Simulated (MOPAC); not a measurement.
**C2H5ClSi (SMILES ClC1C[SiH2]1): PM6-D3H4**

Aim: the vertical ionisation energy of C2H5ClSi at PM6-D3H4, from 2 runs. 

Program for the calculation: MOPAC 23.2.5.

3 further runs of the same task are left out: 3 set aside as unsound or not needed.

## 1. The system as given

The species is C2H5ClSi (9 atoms), meant as a singlet with charge 0. SMILES: `ClC1C[SiH2]1`. Geometry: optimised at PM6-D3H4.

Bond lengths: Cl1–C2 1.777 Å, C2–C3 1.575 Å, C2–Si4 1.859 Å, C3–Si4 1.840 Å, C2–H5 1.103 Å, C3–H6 1.109 Å, C3–H7 1.103 Å, Si4–H8 1.466 Å, Si4–H9 1.467 Å. Some angles: Cl1–C2–C3 113.5°, Cl1–C2–Si4 121.9°, C3–C2–Si4 64.2°, C2–C3–Si4 65.4°, C2–Si4–C3 50.4°, Cl1–C2–H5 107.6°, C3–C2–H5 115.0°, Si4–C2–H5 126.3°, C2–C3–H6 114.3°, C2–C3–H7 114.3°.

## 2. The harmonic vibrations at PM6-D3H4

Contents of mol.mop:

```
FORCE THERMO PM6-D3H4 AUX(PRECISION=6) T=10M THREADS=1
C2H5ClSi
ClC1C[SiH2]1
Cl -0.608809 1 -0.404980 1 -2.259245 1
C -0.503945 1 0.383241 1 -0.670158 1
C 0.921656 1 0.278161 1 -0.008466 1
Si -0.413194 1 -0.594996 1 0.908185 1
H -0.892840 1 1.409524 1 -0.780609 1
H 1.661451 1 -0.291184 1 -0.606373 1
H 1.361595 1 1.248423 1 0.278896 1
H -0.495311 1 -2.058925 1 0.892287 1
H -0.988858 1 -0.010748 1 2.124449 1
```

Run with:

```console
mopac mol.mop
```

mol.out, cut to the lines that bear on the results:

```text
MOPAC v23.2.5
PM6-D3H4 CALCULATION RESULTS
[...]
           Empirical Formula: C2 H5 Cl Si  =     9 atoms
      MOLECULAR POINT GROUP   :   C1
[...]
 DIPOLE           X         Y         Z       TOTAL
 POINT-CHG.     3.236    -0.044    -2.245     3.939
 HYBRID        -0.568     0.348     0.923     1.138
 SUM            2.668     0.303    -1.321     2.993
          GRADIENT NORM =   0.00960
[...]
          ZERO POINT ENERGY      35.547 KCAL/MOL
[...]
 FREQUENCY           146.59         C 2 -- Si4         +20.9% (281.6%)      3.8%
[...]
 FREQUENCY           324.99         C 2 -- C 3         +21.5% (154.5%)      0.0%
[...]
 FREQUENCY          2126.05         Si4 -- H 9         +62.4% ( 79.7%)     98.9%
[...]
 FREQUENCY          2658.53         C 3 -- H 6         +51.7% ( 75.0%)     98.4%
[...]
 FREQUENCY          2696.77         C 2 -- H 5         +94.2% ( 98.1%)    100.0%
[...]
 FREQUENCY          2789.16         C 3 -- H 7         +54.7% ( 72.0%)     98.2%
[...]
   TEMP. (K)   PARTITION FUNCTION   H.O.F.    ENTHALPY  HEAT CAPACITY ENTROPY
                                   KCAL/MOL   CAL/MOLE    CAL/K/MOL  CAL/K/MOL
 298.00  VIB.     0.4054D+01                  1491.0719    12.6864     7.7852
         ROT.     0.1063D+06                   888.2803     2.9808    25.9808
         INT.     0.4310D+06                  2379.3522    15.6672    33.7659
         TRA.     0.8615D+27                  1480.4672     4.9680    39.4866
         TOT.                       15.309    3859.8194    20.6352    73.2525
 200.00  VIB.     0.1933D+01                   518.4790     7.1073     3.9017
         ROT.     0.5845D+05                   596.1613     2.9808    24.7921
[...]
           FORCE CONSTANT IN CARTESIAN COORDINATES (Millidynes/A)
    ATOM   CHEMICAL       X               Y               Z
   NUMBER   SYMBOL  FORCE CONSTANT  FORCE CONSTANT  FORCE CONSTANT
      1      Cl        3.695793        0.376114        0.221728
      2       C        4.959113        4.956963        4.903423
      3       C        4.963199        6.529522        5.253437
      4      Si        4.566119        2.906910        7.000601
      5       H        1.038023        1.860898        2.386340
      6       H        2.139091        2.659708        0.468272
      7       H        2.041570        0.790366        2.442635
      8       H        0.754618        0.308477        2.017377
      9       H        2.111164        0.616857        0.365550
[...]
 * JOB ENDED NORMALLY *
[...]
```

Wall time 0.36 s (1 thread of Arm Neoverse N1, shared host).

## 3. The doublet cation: the energy at PM6-D3H4

Contents of run.mop:

```
PM6-D3H4 CHARGE=1 UHF 1SCF DISP AUX(PRECISION=6) T=10M THREADS=1
job C2H5ClSi

Cl    -0.608809 +1    -0.404980 +1    -2.259245 +1
C     -0.503945 +1     0.383241 +1    -0.670158 +1
C      0.921656 +1     0.278161 +1    -0.008466 +1
Si    -0.413194 +1    -0.594996 +1     0.908185 +1
H     -0.892840 +1     1.409524 +1    -0.780609 +1
H      1.661451 +1    -0.291184 +1    -0.606373 +1
H      1.361595 +1     1.248423 +1     0.278896 +1
H     -0.495311 +1    -2.058925 +1     0.892287 +1
H     -0.988858 +1    -0.010748 +1     2.124449 +1
```

Run with:

```console
mopac run.mop
```

run.out, cut to the lines that bear on the results:

```text
MOPAC v23.2.5
PM6-D3H4 CALCULATION RESULTS
[...]
           Empirical Formula: C2 H5 Cl Si  =     9 atoms
      MOLECULAR POINT GROUP   :   C1
[...]
     SCF FIELD WAS ACHIEVED
[...]
                              SUM =        217.90242 KCAL/MOL = FINAL HEAT OF FORMATION
          TOTAL ENERGY            =       -630.65876 EV
          ELECTRONIC ENERGY       =      -1943.75483 EV
          CORE-CORE REPULSION     =       1313.09607 EV
          COSMO AREA              =        124.31 SQUARE ANGSTROMS
          COSMO VOLUME            =        117.11 CUBIC ANGSTROMS
          IONIZATION POTENTIAL    =         15.116511 EV
          ALPHA SOMO LUMO (EV)    =        -15.370 -5.157
          BETA  SOMO LUMO (EV)    =        -15.117 -8.340
          NO. OF ALPHA ELECTRONS  =         12
          NO. OF BETA  ELECTRONS  =         11
          MOLECULAR WEIGHT        =         92.6000         POINT GROUP:  C1
[...]
              NET ATOMIC CHARGES AND DIPOLE CONTRIBUTIONS
  ATOM NO.   TYPE          CHARGE      No. of ELECS.   s-Pop       p-Pop       d-Pop
    1         Cl           0.208178        6.7918     1.99108     4.79375     0.00699
    2          C          -0.249885        4.2499     1.17811     3.07178
    3          C          -0.581078        4.5811     1.11464     3.46644
    4         Si           0.877357        3.1226     1.14445     1.44315     0.53505
    5          H           0.239426        0.7606     0.76057
    6          H           0.235643        0.7644     0.76436
    7          H           0.238733        0.7613     0.76127
    8          H           0.013868        0.9861     0.98613
    9          H           0.017758        0.9822     0.98224
 DIPOLE           X         Y         Z       TOTAL
 POINT-CHG.    -0.592    -0.380     4.527     4.582
 HYBRID         0.235     0.654    -1.392     1.555
 SUM           -0.357     0.274     3.135     3.168
[...]
                    (S**2)  =    0.755416
[...]
 * JOB ENDED NORMALLY *
[...]
```

It took 0.06 s on 1 thread of Arm Neoverse N1, shared host.

## 4. Summary of results

Level: PM6-D3H4.

| quantity | value |
| --- | --- |
| run 2, PM6-D3H4: heat of formation | 15.3 kcal/mol |
| run 2, PM6-D3H4: lowest harmonic wavenumber | 147 cm⁻¹ |
| run 2, PM6-D3H4: highest harmonic wavenumber | 2789 cm⁻¹ |
| run 2, PM6-D3H4: zero-point energy | 148.7 kJ/mol |
| doublet cation: total energy | -23.17628 Eh |
| doublet cation: HOMO energy (over α and β) | -15.12 eV |
| doublet cation: LUMO energy (over α and β) | -8.34 eV |
| doublet cation: dispersion energy | -2.18 kJ/mol |
| doublet cation: heat of formation | 217.9 kcal/mol |
| doublet cation: ⟨S²⟩ | 0.755 |
| vertical ionisation energy (to the doublet cation) | 8.785 eV |

In words: Removing an electron at fixed nuclei costs 8.79 eV (203 kcal/mol). All 21 modes (run 2, PM6-D3H4) are real, so the shape is a minimum at this level.
